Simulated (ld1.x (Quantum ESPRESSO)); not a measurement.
# Pseudopotential generation for At: TM, LDA (PW92)

Aim: build the potential from the settings below, then test how well it stands in for the atom: other configurations, scattering, ghost states and the plane-wave cutoff that it needs.

Program: ld1.x (Quantum ESPRESSO) 7.5. Reference atom: LDA (PW92), scalar-relativistic, spherical and spin-unpolarised. All values are calculated.

## 1. Settings

Typed settings, in words:

```
element                 : astatine (At, Z = 85)
type                    : norm-conserving Troullier–Martins (Kleinman–Bylander form)
frozen core             : [Xe] 4f14 5d10
valence charge          : 7
reference configuration : 6s2 6p3 (charge +2)
partial waves           : 6s (bound): rc 1.70 bohr; 6p (bound): rc 2.20 bohr; 6d channel at 0.5 Ry: rc 1.65 bohr
local potential         : all-electron potential smoothed inside 1.45 bohr (lloc = -1)
core correction         : a·sin(br)/r model core, default radius (core density twice the valence density)
```

The outer shells as boxes (Hund's rule for the drawing; the calculation is spin-unpolarised):

```
[Xe] core
4f [↑↓][↑↓][↑↓][↑↓][↑↓][↑↓][↑↓]
5d [↑↓][↑↓][↑↓][↑↓][↑↓]
6s [↑↓]
6p [↑ ][↑ ][↑ ]
```

An earlier all-electron run gives the scale for the radii.

All-electron outer shells of the reference configuration (LDA (PW92), scalar-relativistic, ld1.x):

```csv
shell,level (eV),outermost node (bohr),outermost maximum (bohr)
6s,-37.60,0.93,1.68
6p,-23.36,1.07,2.05
6d,-10.23,1.38,3.14
5f,-5.64,0.54,3.18
```

## 2. Generation

Contents of At.in:

```
 &input
   title='At', zed=85., rel=1, dft='PW', iswitch=3,
   config='[Xe] 4f14 5d10 6s2 6p3 6d-2',
   nld=3, rlderiv=2.40, eminld=-5.0, emaxld=5.0, deld=0.02
 /
 &inputp
   pseudotype=2, tm=.true., lloc=-1, rcloc=1.45,
   nlcc=.true.,
   file_pseudopw='At.UPF', file_wfcaegen='ae.wfc', file_wfcncgen='nc.wfc', file_beta='beta', file_chi='chi'
 /
3
6S  1  0   2.00   0.00  1.70  1.70  0.0
6P  2  1   3.00   0.00  2.20  2.20  0.0
6D  3  2  -2.00   0.50  1.65  1.65  0.0
 &test
   configts(1)='6s2 6p3'
 /
```

The run is started by

```sh
ld1.x < At.in > At.out
```

Output in At.out (without the banner and most projector matrices):

```text
     Program LD1 v.7.5
     --------------------------- All-electron run ----------------------------

     At
     scalar relativistic calculation

     atomic number is 85.00
     dft =PW   lsd =0 sic =0 latt =0  beta=0.20 tr2=1.0E-14
     Exchange-correlation= PW
                           (   1   4   0   0   0   0   0)
     mesh =1285 r(mesh) = 100.21809 a.u. xmin = -7.00 dx = 0.01250
     1 Ry =  13.60569312 eV, c = 137.03599908

     n l     nl                  e(Ry)          e(Ha)          e(eV)
     1 0     1S 1( 2.00)     -7047.8126     -3523.9063    -95890.3760
     2 0     2S 1( 2.00)     -1278.9487      -639.4743    -17400.9831
     2 1     2P 1( 6.00)     -1088.0222      -544.0111    -14803.2963
     3 0     3S 1( 2.00)      -313.0959      -156.5479     -4259.8862
     3 1     3P 1( 6.00)      -258.9557      -129.4778     -3523.2715
     4 0     4S 1( 2.00)       -74.7673       -37.3837     -1017.2614
     4 1     4P 1( 6.00)       -57.0388       -28.5194      -776.0526
     3 2     3D 1(10.00)      -206.2730      -103.1365     -2806.4865
     5 0     5S 1( 2.00)       -15.1371        -7.5686      -205.9513
     5 1     5P 1( 6.00)       -10.0029        -5.0015      -136.0966
     4 2     4D 1(10.00)       -37.3239       -18.6620      -507.8176
     4 3     4F 1(14.00)       -15.7394        -7.8697      -214.1461
     5 2     5D 1(10.00)        -4.3219        -2.1609       -58.8022
     6 0     6S 1( 2.00)        -2.7635        -1.3818       -37.5996
     6 1     6P 1( 3.00)        -1.7169        -0.8584       -23.3595

     final scf error:  5.0E-15 reached in  24 iterations

     Etot =  -45709.729683 Ry,  -22854.864841 Ha, -621912.554795 eV

     Ekin =   52243.739388 Ry,   26121.869694 Ha,  710812.285705 eV
     Encl = -114473.474553 Ry,  -57236.737277 Ha,-1557490.965494 eV
     Eh   =   17317.235766 Ry,    8658.617883 Ha,  235612.995567 eV
     Exc  =    -797.230283 Ry,    -398.615141 Ha,  -10846.870574 eV

     normalization and overlap integrals

     s(1S/1S) =  1.000000  <r> =   0.0153  <r2> =    0.0003  r(max) =   0.0093
     s(2S/2S) =  1.000000  <r> =   0.0643  <r2> =    0.0049  r(max) =   0.0541
     s(2P/2P) =  1.000000  <r> =   0.0588  <r2> =    0.0042  r(max) =   0.0454
     s(3S/3S) =  1.000000  <r> =   0.1660  <r2> =    0.0315  r(max) =   0.1526
     s(3P/3P) =  1.000000  <r> =   0.1686  <r2> =    0.0330  r(max) =   0.1545
     s(4S/4S) =  1.000000  <r> =   0.3634  <r2> =    0.1490  r(max) =   0.3438
     s(4P/4P) =  1.000000  <r> =   0.3887  <r2> =    0.1716  r(max) =   0.3660
     s(3D/3D) =  1.000000  <r> =   0.1529  <r2> =    0.0273  r(max) =   0.1249
     s(5S/5S) =  1.000000  <r> =   0.7876  <r2> =    0.6943  r(max) =   0.7370
     s(5P/5P) =  1.000000  <r> =   0.8942  <r2> =    0.8999  r(max) =   0.8145
     s(4D/4D) =  1.000000  <r> =   0.4066  <r2> =    0.1906  r(max) =   0.3706
     s(4F/4F) =  1.000000  <r> =   0.4178  <r2> =    0.2071  r(max) =   0.3270
     s(5D/5D) =  1.000000  <r> =   1.1184  <r2> =    1.4342  r(max) =   0.9703
     s(6S/6S) =  1.000000  <r> =   1.8809  <r2> =    3.9593  r(max) =   1.6818
     s(6P/6P) =  1.000000  <r> =   2.3487  <r2> =    6.1982  r(max) =   2.0541

     ------------------------ End of All-electron run ------------------------

     --------------------- Generating NC pseudopotential ---------------------

      Generating local potential from pseudized AE potential:
      Matching radius rcloc =   1.4500

      Local pseudo, rcloc= 1.466 Estimated cut-off energy=    11.28 Ry

      Computing core charge for nlcc:

       r > 1.56 : true rho core
       r < 1.56 : rho core = a sin(br)/r    a=   7.40  b=   1.73

      Integrated core pseudo-charge :   8.63

      Wfc   6S  rcut= 1.703  Using Troullier-Martins method

      Wfc   6P  rcut= 2.187  Using Troullier-Martins method

      Wfc   6D  rcut= 1.661  Using Troullier-Martins method

     ------------------- End of pseudopotential generation -------------------

     [... the all-electron block is printed once more ...]


     Computing logarithmic derivative in   2.40156
     Computing logarithmic derivative in   2.40156
     Computing the partial wave expansion
     R is outside the sphere for l=    0 j= 0.00
     R is outside the sphere for l=    1 j= 0.00
     R is outside the sphere for l=    2 j= 0.00

     ---------------------- Testing the pseudopotential ----------------------

     At
     scalar relativistic calculation

     atomic number is 85.00   valence charge is  7.00
     dft =PW   lsd =0 sic =0 latt =0  beta=0.20 tr2=1.0E-14
     mesh =1285 r(mesh) = 100.21809 xmin = -7.00 dx = 0.01250

     n l     nl             e AE (Ry)        e PS (Ry)    De AE-PS (Ry)
     1 0     6S   1( 2.00)       -2.76352       -2.76353        0.00001
     2 1     6P   1( 3.00)       -1.71689       -1.71689        0.00000

     eps = 1.2E-16  iter =  4

     Etot =  -45709.729683 Ry,  -22854.864841 Ha, -621912.554795 eV
     Etotps =   -30.849807 Ry,     -15.424903 Ha,    -419.733000 eV

     Ekin =       4.936234 Ry,       2.468117 Ha,      67.160878 eV
     Encl =     -37.294436 Ry,     -18.647218 Ha,    -507.416647 eV
     Ehrt =      10.353415 Ry,       5.176708 Ha,     140.865388 eV
     Ecxc =     -14.681766 Ry,      -7.340883 Ha,    -199.755609 eV
     (Ecc =     -10.344458 Ry,      -5.172229 Ha,    -140.743517 eV)
     Epseu=       5.836747 Ry,       2.918373 Ha,      79.412988 eV

     ---------------------- End of pseudopotential test ----------------------
```

Run time: 3.1 s. Hardware: 1 thread of Neoverse-V1, shared host. This counts the later configuration tests of the new file too.

All-electron and pseudo partial waves u(r) = r·R(r), from the program's wave files:

```tsv
r (bohr)	6s AE	6s PS	6p AE	6p PS
0.110	-0.2058	0.0194	-0.1655	0.0025
0.220	0.1740	0.0405	0.1109	0.0101
0.330	0.2535	0.0652	0.2328	0.0231
0.440	-0.1046	0.0955	0.0114	0.0418
0.550	-0.3950	0.1340	-0.2393	0.0670
0.660	-0.4561	0.1832	-0.3689	0.0994
0.770	-0.3307	0.2455	-0.3649	0.1396
0.880	-0.1080	0.3225	-0.2661	0.1884
0.990	0.1396	0.4138	-0.1160	0.2459
1.100	0.3680	0.5156	0.0514	0.3114
1.210	0.5555	0.6203	0.2141	0.3834
1.320	0.6959	0.7173	0.3597	0.4588
1.430	0.7909	0.7954	0.4825	0.5337
1.540	0.8460	0.8464	0.5807	0.6034
1.650	0.8682	0.8682	0.6550	0.6632
1.760	0.8648	0.8648	0.7075	0.7097
1.870	0.8422	0.8422	0.7410	0.7414
1.980	0.8058	0.8058	0.7582	0.7582
2.090	0.7600	0.7600	0.7617	0.7617
2.200	0.7086	0.7086	0.7541	0.7541
2.310	0.6543	0.6543	0.7377	0.7377
2.420	0.5992	0.5992	0.7146	0.7146
2.530	0.5450	0.5450	0.6863	0.6863
2.640	0.4926	0.4926	0.6543	0.6543
2.750	0.4429	0.4429	0.6198	0.6198
2.860	0.3964	0.3964	0.5840	0.5840
```

[end of part 1 of 2]
